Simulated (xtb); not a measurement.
**C2H6OSSi (SMILES C1CS[SiH2]O1) at GFN2-xTB**

Wanted: a geometry optimisation of C2H6OSSi. 

The results are computed with xtb 6.7.1.

1 further run of the same task is left out (set aside as unsound or not needed).

## Step 1: The molecule

The species is C2H6OSSi (11 atoms), meant as a singlet with charge 0. As SMILES, `C1CS[SiH2]O1`. All atoms were displaced at random from a relaxed shape. The run starts from this shape.

Bond lengths: C1–C2 1.450 Å, C2–S3 1.863 Å, S3–Si4 2.136 Å, C1–O5 1.504 Å, Si4–O5 1.584 Å, C1–H6 1.108 Å, C1–H7 1.086 Å, C2–H8 1.013 Å, C2–H9 1.070 Å, Si4–H10 1.463 Å, Si4–H11 1.433 Å. Some angles: C1–C2–S3 108.0°, C2–C1–O5 105.2°, C2–S3–Si4 91.3°, S3–Si4–O5 94.5°, C1–O5–Si4 121.0°, C1–C2–H8 111.4°, C1–C2–H9 112.9°, S3–C2–H8 105.2°, S3–C2–H9 103.1°, C2–C1–H6 113.5°.

## Step 2: A structure relaxation at GFN2-xTB

File input.xyz:

```xyz
11

C     -0.750700     0.824710     0.342650
C     -0.316690    -0.258120     1.204460
S      1.392200    -0.769500     0.668020
Si     0.914590    -0.394360    -1.379300
O     -0.436990     0.365740    -1.054870
H     -0.233980     1.784450     0.543140
H     -1.834140     0.891420     0.359640
H     -0.212490     0.052020     2.163600
H     -0.890400    -1.151180     1.071800
H      1.909670     0.551860    -1.882770
H      0.497980    -1.491160    -2.201990
```

Run with:

```sh
$ xtb input.xyz --opt loose -c 0 --gfn 2 > xtb.out 2> xtb.err
```

Log:

```text
* xtb version 6.7.1
[...]
          :  # basis functions                  38          :
[...]
          :  # electrons                        30          :
[...]
          :  Hamiltonian                  GFN2-xTB          :
[...]
          :  net charge                          0          :
          :  unpaired electrons                  0          :
[...]
   *** convergence criteria satisfied after 13 iterations ***
[...]
   *** GEOMETRY OPTIMIZATION CONVERGED AFTER 6 ITERATIONS ***
[...]
   *** convergence criteria satisfied after 3 iterations ***
[...]
         ::                     SUMMARY                     ::
         :::::::::::::::::::::::::::::::::::::::::::::::::::::
         :: total energy             -16.459051617817 Eh    ::
         :: gradient norm              0.000973260638 Eh/a0 ::
         :: HOMO-LUMO gap              4.309839837850 eV    ::
         ::.................................................::
         :: SCC energy               -16.596262962621 Eh    ::
         :: -> isotropic ES            0.040788193074 Eh    ::
         :: -> anisotropic ES          0.001119917931 Eh    ::
         :: -> anisotropic XC          0.001455705449 Eh    ::
         :: -> dispersion             -0.007837046487 Eh    ::
         :: repulsion energy           0.137211344804 Eh    ::
         :: add. restraining           0.000000000000 Eh    ::
         :: total charge              -0.000000000000 e     ::
         :::::::::::::::::::::::::::::::::::::::::::::::::::::
[...]
        15        2.0000           -0.3680896             -10.0162 (HOMO)
        16                         -0.2097059              -5.7064 (LUMO)
[...]
     #   Z          covCN         q      C6AA      α(0)
     1   6 C        3.880     0.092    19.021     6.201
     2   6 C        3.815    -0.016    20.856     6.500
     3  16 S        1.897    -0.329   155.391    20.981
     4  14 Si       3.663     0.560    95.945    18.774
     5   8 O        1.622    -0.368    20.254     6.075
     6   1 H        0.924     0.032     2.555     2.500
     7   1 H        0.924     0.043     2.405     2.425
     8   1 H        0.925     0.054     2.276     2.359
     9   1 H        0.925     0.045     2.384     2.415
    10   1 H        0.921    -0.057     4.275     3.234
    11   1 H        0.922    -0.056     4.232     3.217
[...]
molecular dipole:
                 x           y           z       tot (Debye)
 q only:       -0.235       0.162      -0.304
   full:       -0.718       0.400      -0.291       2.215
molecular quadrupole (traceless):
[...]
          | TOTAL ENERGY              -16.459051617817 Eh   |
          | GRADIENT NORM               0.000973260638 Eh/α |
          | HOMO-LUMO GAP               4.309839837850 eV   |
           -------------------------------------------------
[...]
```

Standard error:

```text
normal termination of xtb
```

Run time: 0.066 s. Hardware: 1 thread of Intel Xeon 6975P-C (Granite Rapids), shared host.

The path in brief:

| step | energy from the first frame kept (eV) |
| --- | --- |
| 0 | 0.0000 |
| 1 | -0.3609 |
| 2 | -0.4395 |
| 3 | -0.4489 |
| 4 | -0.4507 |
| 5 | -0.4511 |

After the run. Bond lengths: C1–C2 1.521 Å, C2–S3 1.825 Å, S3–Si4 2.149 Å, C1–O5 1.401 Å, Si4–O5 1.627 Å, C1–H6 1.097 Å, C1–H7 1.094 Å, C2–H8 1.087 Å, C2–H9 1.090 Å, Si4–H10 1.452 Å, Si4–H11 1.450 Å. Some angles: C1–C2–S3 108.3°, C2–C1–O5 110.1°, C2–S3–Si4 90.5°, S3–Si4–O5 97.0°, C1–O5–Si4 118.1°, C1–C2–H8 112.0°, C1–C2–H9 111.0°, S3–C2–H8 108.2°, S3–C2–H9 107.6°, C2–C1–H6 109.9°.

## Step 3: Results

At GFN2-xTB:

```
                      quantity          value
       total energy at the end   -16.45905 Eh
                 dipole moment         2.21 D
                   HOMO energy      -10.02 eV
                   LUMO energy       -5.71 eV
                 HOMO–LUMO gap        4.31 eV
             dispersion energy  -20.58 kJ/mol
mean polarisability (D4 model)     74.7 bohr³
```

At the final geometry: Bond lengths: C1–C2 1.521 Å, C2–S3 1.825 Å, S3–Si4 2.149 Å, C1–O5 1.401 Å, Si4–O5 1.627 Å, C1–H6 1.097 Å, C1–H7 1.094 Å, C2–H8 1.087 Å, C2–H9 1.090 Å, Si4–H10 1.452 Å, Si4–H11 1.450 Å. Some angles: C1–C2–S3 108.3°, C2–C1–O5 110.1°, C2–S3–Si4 90.5°, S3–Si4–O5 97.0°, C1–O5–Si4 118.1°, C1–C2–H8 112.0°, C1–C2–H9 111.0°, S3–C2–H8 108.2°, S3–C2–H9 107.6°, C2–C1–H6 109.9°. The optimisation took 6 steps and changed the energy by -0.451 eV.
